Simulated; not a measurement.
# CaHf3: from a guess to a relaxed structure

The task: take a trial cell of CaHf3 to zero force and stress, then test the end with a random kick.

Computed with an electronic-structure code (DFT PBE, scalar-relativistic, plane waves, PAW, unless a step's input says otherwise).

### 1 The system as given

Symmetry: Fm-3m, No. 225, cubic system. Conventional cell: a = 6.862 Å, b = 6.862 Å, c = 6.862 Å, α = 90.00°, β = 90.00°, γ = 90.00°. Around Ca (site symmetry m-3m) lie 8 Hf at 2.97 Å. Around Hf (site symmetry -43m) lie 4 Ca at 2.97 Å and 4 Hf at 2.97 Å. Hf (site symmetry m-3m) is surrounded by 8 Hf at 2.97 Å.

Coordinates:

```cif
data_structure
_symmetry_space_group_name_H-M 'Fm-3m'
_symmetry_Int_Tables_number 225
_cell_length_a 6.8617
_cell_length_b 6.8617
_cell_length_c 6.8617
_cell_angle_alpha 90.000
_cell_angle_beta 90.000
_cell_angle_gamma 90.000
_cell_volume 323.07
loop_
_atom_site_label
_atom_site_type_symbol
_atom_site_symmetry_multiplicity
_atom_site_Wyckoff_symbol
_atom_site_fract_x
_atom_site_fract_y
_atom_site_fract_z
_atom_site_occupancy
Ca1 Ca 4 b 0.50000 0.00000 0.00000 1
Hf1 Hf 8 c 0.25000 0.75000 0.75000 1
Hf2 Hf 4 a 0.00000 0.00000 0.00000 1
```

Recipe of the guess: random cell by space group and Wyckoff sites (Fm-3m, No. 225). Its size is a rough estimate.

### 2 The guess as it stands, on a coarse mesh

Contents of input.yaml:

```yaml
crystal:
  lattice:
    - [0.0, 3.430862, 3.430862]
    - [3.430862, 0.0, 3.430862]
    - [3.430862, 3.430862, 0.0]
  atoms:
    - { symbol: Ca, position: [0.5, 0.5, 0.5] }
    - { symbol: Hf, position: [0.25, 0.25, 0.25] }
    - { symbol: Hf, position: [0.75, 0.75, 0.75] }
    - { symbol: Hf, position: [0.0, 0.0, 0.0] }
basis:
  ecutwfc: 420
kpoints:
  mp_grid: { grid: [4, 4, 4] }
hamiltonian:
  xc: pbe
scf:
  occupations: { method: gaussian, width: 0.1 }
  lower_state_search: "off"
output:
  forces: true
  stress: true
  eigenvalues: true
```

Launch:

```bash
dft run input.yaml --threads 1 --pin off --max-ram 2560MiB --backend cpu --events-out ev --progress --plain --runs-dir out
```

Output, cut to the lines that bear on the results:

```text
[...]
SCF converged after 9 iterations
Free energy (F): -48978.069081 eV
[...]
E sigma→0 (E₀):  -48978.048550 eV
Entropy (-TS):   -0.041063 eV (-10.266 meV/atom)
Fermi energy:    19.338284 eV
[...]
--- Forces (eV/Å), atoms counted from 1 ---
  atom   1  Ca     0.00000000    -0.00000000    -0.00000000
  atom   2  Hf    -0.00000000     0.00000000     0.00000000
  atom   3  Hf    -0.00000000    -0.00000000     0.00000000
  atom   4  Hf    -0.00000000     0.00000000    -0.00000000
[...]
--- Stress (GPa, compression-positive) ---
       18.071368      -0.000000      -0.000000
       -0.000000      18.071368       0.000000
       -0.000000      -0.000000      18.071368
  P = ⅓ Tr σ = 18.0714 GPa (180.714 kbar)
--- Band table (eV; the first three rows and the last of 8) ---
[...]
```

Wall time 1 s (1 thread of AMD EPYC 9R45 (Zen 5), shared host); peak memory 0.42 GiB.

From the probe: pressure 18.1 GPa, largest force 0.00 eV/Å, gap on this mesh none (metal). A cheap, loose relaxation comes first.

### 3 Coarse relaxation

input.yaml, as its differences from that of step 2:

```diff
@@ -23 +23,6 @@
   eigenvalues: true
+relax:
+  adjacent_minimum: "off"
+  f_tol: 0.04
+  max_steps: 70
+  cell: { stress_tol: 0.4 }
```

Launch:

```bash
dft run input.yaml --threads 1 --pin off --max-ram 2560MiB --backend cpu --events-out ev --progress --plain --runs-dir out
```

Output:

```text
Warning: RAYON_NUM_THREADS=1 ignored (pool sized by the plan → 1); use --threads N
Engine: dft, x86_64-unknown-linux-gnu
Pseudopotentials: kind: paw
Pseudopotential: Ca, paw, valence charge 10, recommended cutoff 420 eV (normal), Ca.paw
Pseudopotential: Hf, paw, valence charge 26, recommended cutoff 420 eV (normal), Hf.paw
Functional definition: PBE
  parameter kappa = 0.804
  parameter beta = 0.06672455060314922
  exchange = pbe_x(kappa = kappa, mu = beta*pi^2/3)
  correlation = pbe_c(beta = beta)
Crystal: 4 atoms, lattice volume = 80.768 Å³
Basis set: ecut = 420 eV, 1591 PW (Γ), exchange–correlation on 72×72×72 points (8 copies of the dense FFT grid, shifted against one another)
Bands: 53, of which v1, the nominal top of the filled ones, is band 44 counted from 1 (43 counted from 0)
Symmetry: 48 space group operations
Space group: Fm-3m (ITA 225), of the structure as read, at distance tolerance 4.3e-5 Å
k-points: 8 of 64
Non-local potential: Ca, projectors of the file, l = 0: 3, l = 1: 2, l = 2: 2
Non-local potential: Hf, projectors of the file, l = 0: 3, l = 1: 2, l = 2: 2, l = 3: 3
PAW form: soft (Blöchl's): semilocal exchange-correlation on the pseudo side does not see the compensation charge
PAW one-centre angular grid: Ca, 110 points (default); XC on 64 Gauss nodes
PAW one-centre angular grid: Hf, 590 points (default); XC on 64 Gauss nodes
Initial density: superposition of atomic densities (neutral atoms: chi_scale 0, normalization atom), corrected by the library's trained network
Initial wavefunctions: pseudopotential atomic-orbital guess
Functional: x = pbe(κ = 0.804, μ = 0.2195149727645171), c = pbe(β = 0.06672455060314922)
SCF iter   1: F=—  HF=-48978.074300 eV  |F-HF|=—  |Δ(HF+E_count)|=         —  Δρ=5.14e-3  dr2=3.10e-2  ethr=1.77e-3  ⟨swp⟩=7.1  Hψ=1483  notcnv=0
preconditioner: auto → Kerker (q_TF=auto, 2.768 Å⁻¹)  [metal: Δε(μ)=0.031 eV  Ē_g=16.987 eV  σ=0.100 eV  W_gap=0.17  n_scr=26 (ndim 8)  ℏωp=37.0 eV  f_vac=0.000  D(μ)=8.41/eV (n_scr^D=112)]
SCF iter   2: F=—  HF=-48978.070861 eV  |F-HF|=—  |Δ(HF+E_count)|=   3.44e-3  Δρ=2.70e-3  dr2=6.45e-3  ethr=3.52e-5  ⟨swp⟩=1.2  Hψ=492  notcnv=0
SCF iter   3: F=—  HF=-48978.069454 eV  |F-HF|=—  |Δ(HF+E_count)|=   1.41e-3  Δρ=9.20e-4  dr2=1.23e-3  ethr=7.33e-6  ⟨swp⟩=2.9  Hψ=761  notcnv=0
SCF iter   4: F=—  HF=-48978.069176 eV  |F-HF|=—  |Δ(HF+E_count)|=   2.78e-4  Δρ=4.19e-4  dr2=2.62e-4  ethr=1.39e-6  ⟨swp⟩=2.0  Hψ=722  notcnv=0
SCF iter   5: F=—  HF=-48978.069103 eV  |F-HF|=—  |Δ(HF+E_count)|=   7.32e-5  Δρ=1.90e-4  dr2=5.21e-5  ethr=2.97e-7  ⟨swp⟩=2.0  Hψ=628  notcnv=0
SCF iter   6: F=—  HF=-48978.069081 eV  |F-HF|=—  |Δ(HF+E_count)|=   2.13e-5  Δρ=3.52e-5  dr2=1.34e-6  ethr=5.92e-8  ⟨swp⟩=2.0  Hψ=675  notcnv=0
SCF iter   7: F=—  HF=-48978.069082 eV  |F-HF|=—  |Δ(HF+E_count)|=   2.72e-7  Δρ=1.70e-5  dr2=3.43e-7  ethr=1.52e-9  ⟨swp⟩=2.4  Hψ=763  notcnv=0
SCF iter   8: F=—  HF=-48978.069082 eV  |F-HF|=—  |Δ(HF+E_count)|=   3.86e-8  Δρ=8.91e-6  dr2=1.34e-7  ethr=1.14e-10  ⟨swp⟩=10.5  Hψ=2273  notcnv=0
SCF iter   9: F=-48978.069081 eV  HF=-48978.069082 eV  |F-HF|=1.07e-8  |Δ(HF+E_count)|=   9.74e-8  Δρ=3.28e-6  dr2=1.44e-8  ethr=1.14e-10  ⟨swp⟩=5.2  Hψ=1638  notcnv=0
SCF 1 converged in 9 iterations: F = -48978.069081 eV  dr2 = 1.44e-8
relax step   1: F+E_penalty+E_count = -48978.06908150 eV  Δ(F+E_penalty+E_count) = +0.000e0 eV  max|allowed force component| = 1.156e-17 eV/Å  Δτ_max = 0.0000 Å  P = +18.071 GPa  Ω = 80.768 Å³  (9 SCF iters, dr2 threshold 1.00e-7 eV, accepted)
Crystal: 4 atoms, lattice volume = 93.166 Å³
Basis set: ecut = 420 eV, 1837 PW (Γ), exchange–correlation on 72×72×72 points (8 copies of the dense FFT grid, shifted against one another)
Initial density: handed on by an earlier stage of this run
Initial wavefunctions: those handed on with the density
iter 1 solved again at ethr=1.94e-5 eV; its pass at ethr=3.10e-3 eV (dr2=1.71e-2 eV) is discarded
SCF iter   1: F=—  HF=-48978.831197 eV  |F-HF|=—  |Δ(HF+E_count)|=         —  Δρ=4.35e-3  dr2=1.82e-2  ethr=1.94e-5  ⟨swp⟩=2.0  Hψ=2337  notcnv=0
preconditioner: auto → Resta (q_TF=auto, 2.702 Å⁻¹)  ε∞=5.1  [insulator: Δε(μ)=0.148 eV  Ē_g=17.077 eV  σ=0.100 eV  W_gap=0.68  n_scr=26 (ndim 8)  ℏωp=34.4 eV  f_vac=0.000  D(μ)=6.43/eV (n_scr^D=64)  ε∞_Penn≈5.1]
SCF iter   2: F=—  HF=-48978.826611 eV  |F-HF|=—  |Δ(HF+E_count)|=   4.59e-3  Δρ=1.89e-3  dr2=4.03e-3  ethr=1.94e-5  ⟨swp⟩=2.0  Hψ=778  notcnv=0
SCF iter   3: F=—  HF=-48978.826215 eV  |F-HF|=—  |Δ(HF+E_count)|=   3.96e-4  Δρ=7.99e-4  dr2=5.75e-4  ethr=4.58e-6  ⟨swp⟩=2.0  Hψ=679  notcnv=0
SCF iter   4: F=—  HF=-48978.826304 eV  |F-HF|=—  |Δ(HF+E_count)|=   8.96e-5  Δρ=3.82e-4  dr2=9.21e-5  ethr=6.54e-7  ⟨swp⟩=2.0  Hψ=787  notcnv=0
SCF iter   5: F=—  HF=-48978.826315 eV  |F-HF|=—  |Δ(HF+E_count)|=   1.08e-5  Δρ=1.47e-4  dr2=9.98e-6  ethr=1.05e-7  ⟨swp⟩=2.0  Hψ=767  notcnv=0
SCF iter   6: F=—  HF=-48978.826315 eV  |F-HF|=—  |Δ(HF+E_count)|=   1.30e-7  Δρ=5.32e-5  dr2=1.42e-6  ethr=1.13e-8  ⟨swp⟩=2.0  Hψ=763  notcnv=0
SCF iter   7: F=—  HF=-48978.826316 eV  |F-HF|=—  |Δ(HF+E_count)|=   6.20e-7  Δρ=1.36e-5  dr2=1.54e-7  ethr=4.55e-10  ⟨swp⟩=7.5  Hψ=1895  notcnv=0
SCF iter   8: F=-48978.826316 eV  HF=-48978.826316 eV  |F-HF|=1.29e-9  |Δ(HF+E_count)|=   7.72e-8  Δρ=2.30e-6  dr2=4.42e-9  ethr=1.75e-10  ⟨swp⟩=4.0  Hψ=1524  notcnv=0
SCF 2 converged in 8 iterations: F = -48978.826316 eV  dr2 = 4.42e-9
relax step   2: F+E_penalty+E_count = -48978.82631561 eV  Δ(F+E_penalty+E_count) = -7.572e-1 eV  max|allowed force component| = 4.626e-17 eV/Å  Δτ_max = 0.0000 Å  P = +2.928 GPa  Ω = 93.166 Å³  energy of the carried Pulay correction = -2.128e-3 eV  (8 SCF iters, dr2 threshold 4.00e-7 eV, accepted)
Crystal: 4 atoms, lattice volume = 96.012 Å³
Basis set: ecut = 420 eV, 1893 PW (Γ), exchange–correlation on 72×72×72 points (8 copies of the dense FFT grid, shifted against one another)
iter 1 solved again at ethr=7.12e-7 eV; its pass at ethr=3.10e-3 eV (dr2=6.27e-4 eV) is discarded
SCF iter   1: F=—  HF=-48978.856231 eV  |F-HF|=—  |Δ(HF+E_count)|=         —  Δρ=8.14e-4  dr2=6.97e-4  ethr=7.12e-7  ⟨swp⟩=3.6  Hψ=2575  notcnv=0
preconditioner: auto → Resta (q_TF=auto, 2.689 Å⁻¹)  ε∞=5.0  [insulator: Δε(μ)=0.140 eV  Ē_g=17.002 eV  σ=0.100 eV  W_gap=0.66  n_scr=26 (ndim 8)  ℏωp=33.9 eV  f_vac=0.000  D(μ)=7.11/eV (n_scr^D=64)  ε∞_Penn≈5.0]
SCF iter   2: F=—  HF=-48978.856071 eV  |F-HF|=—  |Δ(HF+E_count)|=   1.59e-4  Δρ=3.79e-4  dr2=1.58e-4  ethr=7.12e-7  ⟨swp⟩=2.0  Hψ=778  notcnv=0
SCF iter   3: F=—  HF=-48978.856078 eV  |F-HF|=—  |Δ(HF+E_count)|=   6.56e-6  Δρ=1.54e-4  dr2=2.08e-5  ethr=1.80e-7  ⟨swp⟩=2.0  Hψ=765  notcnv=0
SCF iter   4: F=—  HF=-48978.856080 eV  |F-HF|=—  |Δ(HF+E_count)|=   1.68e-6  Δρ=7.51e-5  dr2=3.97e-6  ethr=2.36e-8  ⟨swp⟩=2.0  Hψ=787  notcnv=0
iter 5 did not close the SCF: its close was put off for the readings that it lacked (scf_convergence_deferred on its scf_iter line)
SCF iter   5: F=-48978.856079 eV  HF=-48978.856080 eV  |F-HF|=6.10e-9  |Δ(HF+E_count)|=   2.33e-8  Δρ=1.01e-5  dr2=8.71e-8  ethr=4.51e-9  ⟨swp⟩=2.2  Hψ=597  notcnv=0
SCF iter   6: F=-48978.856080 eV  HF=-48978.856080 eV  |F-HF|=2.26e-8  |Δ(HF+E_count)|=   5.38e-8  Δρ=4.57e-6  dr2=1.37e-8  ethr=9.90e-11  ⟨swp⟩=3.6  Hψ=1855  notcnv=0
SCF 3 converged in 6 iterations: F = -48978.856080 eV  dr2 = 1.37e-8
relax step   3: F+E_penalty+E_count = -48978.85607953 eV  Δ(F+E_penalty+E_count) = -2.976e-2 eV  max|allowed force component| = 3.932e-17 eV/Å  Δτ_max = 0.0000 Å  P = +0.532 GPa  Ω = 96.012 Å³  energy of the carried Pulay correction = -2.574e-3 eV  (6 SCF iters, dr2 threshold 4.00e-7 eV, accepted)
Crystal: 4 atoms, lattice volume = 96.721 Å³
Basis set: ecut = 420 eV, 1917 PW (Γ), exchange–correlation on 72×72×72 points (8 copies of the dense FFT grid, shifted against one another)
iter 1 solved again at ethr=6.80e-8 eV; its pass at ethr=3.10e-3 eV (dr2=5.98e-5 eV) is discarded
SCF iter   1: F=—  HF=-48978.857110 eV  |F-HF|=—  |Δ(HF+E_count)|=         —  Δρ=2.03e-4  dr2=4.29e-5  ethr=6.80e-8  ⟨swp⟩=3.0  Hψ=2159  notcnv=0
preconditioner: auto → Resta (q_TF=auto, 2.686 Å⁻¹)  ε∞=5.0  [insulator: Δε(μ)=0.139 eV  Ē_g=16.991 eV  σ=0.100 eV  W_gap=0.66  n_scr=26 (ndim 8)  ℏωp=33.8 eV  f_vac=0.000  D(μ)=7.35/eV (n_scr^D=64)  ε∞_Penn≈5.0]
SCF iter   2: F=—  HF=-48978.857115 eV  |F-HF|=—  |Δ(HF+E_count)|=   5.66e-6  Δρ=9.93e-5  dr2=1.07e-5  ethr=4.87e-8  ⟨swp⟩=2.0  Hψ=762  notcnv=0
SCF iter   3: F=—  HF=-48978.857115 eV  |F-HF|=—  |Δ(HF+E_count)|=   3.17e-7  Δρ=3.39e-5  dr2=9.13e-7  ethr=1.22e-8  ⟨swp⟩=2.0  Hψ=768  notcnv=0
iter 4 did not close the SCF: its close was put off for the readings that it lacked (scf_convergence_deferred on its scf_iter line)
SCF iter   4: F=-48978.857115 eV  HF=-48978.857115 eV  |F-HF|=3.66e-8  |Δ(HF+E_count)|=   1.37e-7  Δρ=1.89e-5  dr2=2.61e-7  ethr=1.04e-9  ⟨swp⟩=2.0  Hψ=783  notcnv=0
iter 5 did not close the SCF: its close was put off for the readings that it lacked (scf_convergence_deferred on its scf_iter line)
SCF iter   5: F=-48978.857115 eV  HF=-48978.857115 eV  |F-HF|=2.93e-9  |Δ(HF+E_count)|=   1.93e-9  Δρ=2.51e-6  dr2=4.42e-9  ethr=2.96e-10  ⟨swp⟩=2.0  Hψ=700  notcnv=0
SCF iter   6: F=-48978.857115 eV  HF=-48978.857115 eV  |F-HF|=6.11e-10  |Δ(HF+E_count)|=   4.42e-9  Δρ=1.06e-6  dr2=7.84e-10  ethr=5.02e-12  ⟨swp⟩=2.1  Hψ=1421  notcnv=0
SCF 4 converged in 6 iterations: F = -48978.857115 eV  dr2 = 7.84e-10
relax step   4: F+E_penalty+E_count = -48978.85711498 eV  Δ(F+E_penalty+E_count) = -1.035e-3 eV  max|allowed force component| = 3.585e-17 eV/Å  Δτ_max = 0.0000 Å  P = -0.011 GPa  Ω = 96.721 Å³  energy of the carried Pulay correction = -2.683e-3 eV  (6 SCF iters, dr2 threshold 4.00e-7 eV, accepted)
Initial wavefunctions: pseudopotential atomic-orbital guess (no wavefunctions were taken with the density)
iter 1 solved again at ethr=6.87e-7 eV; its pass at ethr=3.10e-3 eV (dr2=6.05e-4 eV) is discarded
SCF iter   1: F=—  HF=-48978.859969 eV  |F-HF|=—  |Δ(HF+E_count)|=         —  Δρ=2.36e-4  dr2=7.85e-6  ethr=6.87e-7  ⟨swp⟩=2.6  Hψ=2321  notcnv=0
preconditioner: auto → Resta (q_TF=auto, 2.686 Å⁻¹)  ε∞=5.0  [insulator: Δε(μ)=0.139 eV  Ē_g=16.987 eV  σ=0.100 eV  W_gap=0.66  n_scr=26 (ndim 8)  ℏωp=33.8 eV  f_vac=0.000  D(μ)=7.35/eV (n_scr^D=64)  ε∞_Penn≈5.0]
SCF iter   2: F=—  HF=-48978.859988 eV  |F-HF|=—  |Δ(HF+E_count)|=   1.83e-5  Δρ=1.23e-4  dr2=2.04e-6  ethr=8.92e-9  ⟨swp⟩=2.2  Hψ=770  notcnv=0
SCF iter   3: F=—  HF=-48978.859989 eV  |F-HF|=—  |Δ(HF+E_count)|=   1.79e-6  Δρ=1.31e-5  dr2=1.35e-7  ethr=2.32e-9  ⟨swp⟩=2.0  Hψ=766  notcnv=0
SCF iter   4: F=—  HF=-48978.859989 eV  |F-HF|=—  |Δ(HF+E_count)|=   2.58e-7  Δρ=4.15e-6  dr2=9.10e-9  ethr=1.53e-10  ⟨swp⟩=2.0  Hψ=782  notcnv=0
iter 5 did not close the SCF: its close was put off for the readings that it lacked (scf_convergence_deferred on its scf_iter line)
SCF iter   5: F=-48978.859989 eV  HF=-48978.859989 eV  |F-HF|=7.42e-10  |Δ(HF+E_count)|=   7.98e-9  Δρ=7.28e-7  dr2=2.67e-10  ethr=1.03e-11  ⟨swp⟩=2.0  Hψ=781  notcnv=0
SCF iter   6: F=-48978.859989 eV  HF=-48978.859989 eV  |F-HF|=2.98e-10  |Δ(HF+E_count)|=  1.09e-10  Δρ=2.59e-7  dr2=3.68e-11  ethr=1.00e-12  ⟨swp⟩=3.5  Hψ=1779  notcnv=0
SCF 5 converged in 6 iterations: F = -48978.859989 eV  dr2 = 3.68e-11
relax step   5: F+E_penalty+E_count = -48978.85998906 eV  Δ(F+E_penalty+E_count) = -2.874e-3 eV  max|allowed force component| = 4.221e-17 eV/Å  Δτ_max = 0.0000 Å  P = +0.011 GPa  Ω = 96.721 Å³  stress off target by 1.09e-2 GPa  SCF on the basis re-selected at this cell (its energy is not comparable with the rows above)  (6 SCF iters)
basis re-selected at this cell: Δ(F+E_penalty+E_count) = -2.874e-3 eV, ΔP = +0.022 GPa vs the last step (what re-selecting the basis moved, of the pressure what is left beyond the Pulay correction that the steps carried, after the strain that the cell walked since its last selection, with what the two solves' SCF thresholds leave and, on support functions, any second-order correction that the steps lacked; it is no measure of the basis error at this ecutwfc). This SCF's stress stands 1.09e-2 GPa from its target on what of the cell is left free (relax.cell.stress_tol is 4.00e-1 GPa) and its largest allowed force component is 4.22e-17 eV/Å (relax.f_tol is 4.00e-2 eV/Å): within both
SCF converged after 6 iterations
Free energy (F): -48978.859989 eV
Harris-Foulkes:  -48978.859989 eV  (|F-HF|=2.98e-10)
Internal energy: -48978.823240 eV  (E = F + TS)
E sigma→0 (E₀):  -48978.841615 eV
Entropy (-TS):   -0.036749 eV (-9.187 meV/atom)
Fermi energy:    15.921556 eV
--- Per-component energies (eV) ---
  E_band       = -246.113727
  E_kinetic    = 1552.321780
  E_local      = -17759.017422  (includes V_loc(G=0)·N_el)
  E_nonlocal   = -3669.777186
  E_hartree    = 8197.131270
  E_xc         = -1036.560753
  E_vxc        = -968.518606  (∫ρ·V_xc dr)
  E_paw        = -21640.241311  (= ΣΔE_a)
  E_vpaw       = 4204.615460  (= ΣTr[D̂ρ^β])
  E_aug_tail   = -0.000010  (compensation charges beyond the density's cutoff)
  E_ewald      = -14622.679610
  E_smearing   = -0.036749  (= −TS)
  E_closure    = 0.000000  (closes the sum)
  Σ components = -48978.859989   (vs F -48978.859989, Δ=0.00e0)
--- Forces (eV/Å), atoms counted from 1 ---
  atom   1  Ca    -0.00000000     0.00000000    -0.00000000
  atom   2  Hf     0.00000000    -0.00000000    -0.00000000
  atom   3  Hf     0.00000000     0.00000000     0.00000000
  atom   4  Hf     0.00000000    -0.00000000     0.00000000
  max |Σ_I F_I| component: 3.70e-17 eV/Å
--- Stress (GPa, compression-positive) ---
        0.010888       0.000000      -0.000000
       -0.000000       0.010888      -0.000000
       -0.000000      -0.000000       0.010888
  P = ⅓ Tr σ = 0.0109 GPa (0.109 kbar)
--- Band table (eV; the first three rows and the last of 8) ---
  k-point 0: bands = ["-46.0682", "-46.0580", "-45.5791", "-24.1818", "-14.7599", "-14.7599", "-14.7599", "-14.7278", "-14.7278", "-14.7278", "-14.2031", "-14.2031", "-14.2031", "-5.3039", "-5.3039", "-5.3039", "3.9332", "3.9383", "3.9446", "3.9446", "3.9446", "3.9534", "3.9534", "3.9534", "3.9547", "3.9547", "3.9547", "3.9605", "3.9605", "3.9605", "4.4221", "4.4221", "4.4221", "4.4254", "4.4263", "4.4263", "4.4263", "9.5506", "13.9009", "13.9009", "15.3158", "15.3158", "15.3158", "15.7068", "15.7068", "15.7068", "17.9037", "17.9037", "17.9037", "20.0519", "20.0519", "20.4954", "20.4954"]
  k-point 1: bands = ["-46.0663", "-46.0592", "-45.5798", "-24.1822", "-14.7868", "-14.7741", "-14.7741", "-14.7225", "-14.7225", "-14.6928", "-14.2125", "-14.1944", "-14.1944", "-5.3087", "-5.3031", "-5.3031", "3.9350", "3.9379", "3.9457", "3.9457", "3.9461", "3.9529", "3.9529", "3.9533", "3.9539", "3.9543", "3.9543", "3.9585", "3.9593", "3.9593", "4.4215", "4.4220", "4.4220", "4.4251", "4.4252", "4.4252", "4.4262", "10.2878", "14.3182", "14.3182", "14.5269", "14.8540", "15.4282", "15.4282", "15.6830", "15.6830", "17.4012", "17.4012", "18.1594", "19.1381", "19.8549", "19.8549", "20.3737"]
  k-point 2: bands = ["-46.0626", "-46.0622", "-45.5805", "-24.1826", "-14.7849", "-14.7849", "-14.7576", "-14.7207", "-14.7204", "-14.7204", "-14.2151", "-14.1858", "-14.1858", "-5.3127", "-5.3022", "-5.3022", "3.9368", "3.9375", "3.9488", "3.9488", "3.9490", "3.9490", "3.9492", "3.9503", "3.9554", "3.9554", "3.9563", "3.9563", "3.9569", "3.9569", "4.4207", "4.4219", "4.4219", "4.4241", "4.4241", "4.4250", "4.4262", "11.8515", "12.5844", "15.0252", "15.0252", "15.1453", "15.3916", "15.3916", "15.8037", "15.8037", "16.1635", "16.5556", "16.5556", "19.9035", "19.9035", "20.1413", "20.1413"]
  k-point 7: bands = ["-46.0622", "-46.0622", "-45.5810", "-24.1829", "-14.8527", "-14.7788", "-14.7685", "-14.7685", "-14.6613", "-14.6610", "-14.2071", "-14.2071", "-14.1707", "-5.3076", "-5.3076", "-5.2989", "3.9377", "3.9377", "3.9434", "3.9436", "3.9473", "3.9473", "3.9490", "3.9492", "3.9529", "3.9531", "3.9581", "3.9581", "3.9645", "3.9649", "4.4213", "4.4217", "4.4217", "4.4240", "4.4240", "4.4247", "4.4250", "12.9368", "12.9368", "12.9382", "13.8764", "15.7734", "15.7734", "16.0529", "16.1491", "16.3707", "16.5685", "16.5685", "17.1868", "19.0935", "19.0935", "19.1528", "19.1546"]
--- Relaxed structure (4 steps of the walk, 4 accepted, 1 SCFs on fresh bases) ---
  F+E_penalty+E_count = -48978.85998906 eV   max|allowed force component| = 4.221e-17 eV/Å   (the final SCF, on the basis selected at the relaxed cell)
  cell:  # Å, volume = 96.7215 Å³
    - [2.197379228101321e-34, 3.6433227556754884, 3.6433227556754884]
    - [3.6433227556754884, -1.1464587112930175e-33, 3.6433227556754884]
    - [3.6433227556754884, 3.6433227556754884, 7.643058049343386e-34]
  atoms:
    - { symbol: Ca, position: [0.5000000000000001, 0.5000000000000001, 0.5000000000000001] }
    - { symbol: Hf, position: [0.25000000000000006, 0.25000000000000006, 0.25000000000000006] }
    - { symbol: Hf, position: [0.7500000000000001, 0.7500000000000001, 0.7500000000000001] }
    - { symbol: Hf, position: [2.3575971678545e-34, -3.8107243492230734e-34, -4.926817470322528e-34] }
```

It took 4.5 s on 1 thread of AMD EPYC 9R45 (Zen 5), shared host; peak memory 0.44 GiB.

The steps of the relaxation:

```csv
step,E - E(step 1) (eV/cell),largest force component (eV/Å),pressure (GPa),volume (Å³)
1,0.0000,0.0000,18.07,80.77
2,-0.7572,0.0000,2.93,93.17
3,-0.7870,0.0000,0.53,96.01
4,-0.7880,0.0000,-0.01,96.72
5,-0.7909,0.0000,0.01,96.72
```

Step 1 is the start. Step 5 repeats the geometry before it on a plane-wave basis chosen anew for that cell, so its energy need not be comparable with the rows above.

Lengths and angles in the start's conventional setting:

|  | before | after | change |
| --- | --- | --- | --- |
| a (Å) | 6.862 | 7.287 | +6.2 % |
| b (Å) | 6.862 | 7.287 | +6.2 % |
| c (Å) | 6.862 | 7.287 | +6.2 % |
| volume (Å³/atom) | 20.19 | 24.18 | +19.8 % |
| shortest distance (Å) | 2.971 | 3.155 | +6.2 % |
| space group (0.01 Å) | Fm-3m | Fm-3m | same |

Forces and stress were held to the start's 48 operations: a distortion of lower symmetry was not tested.

(Part 1 of 3 ends here.)
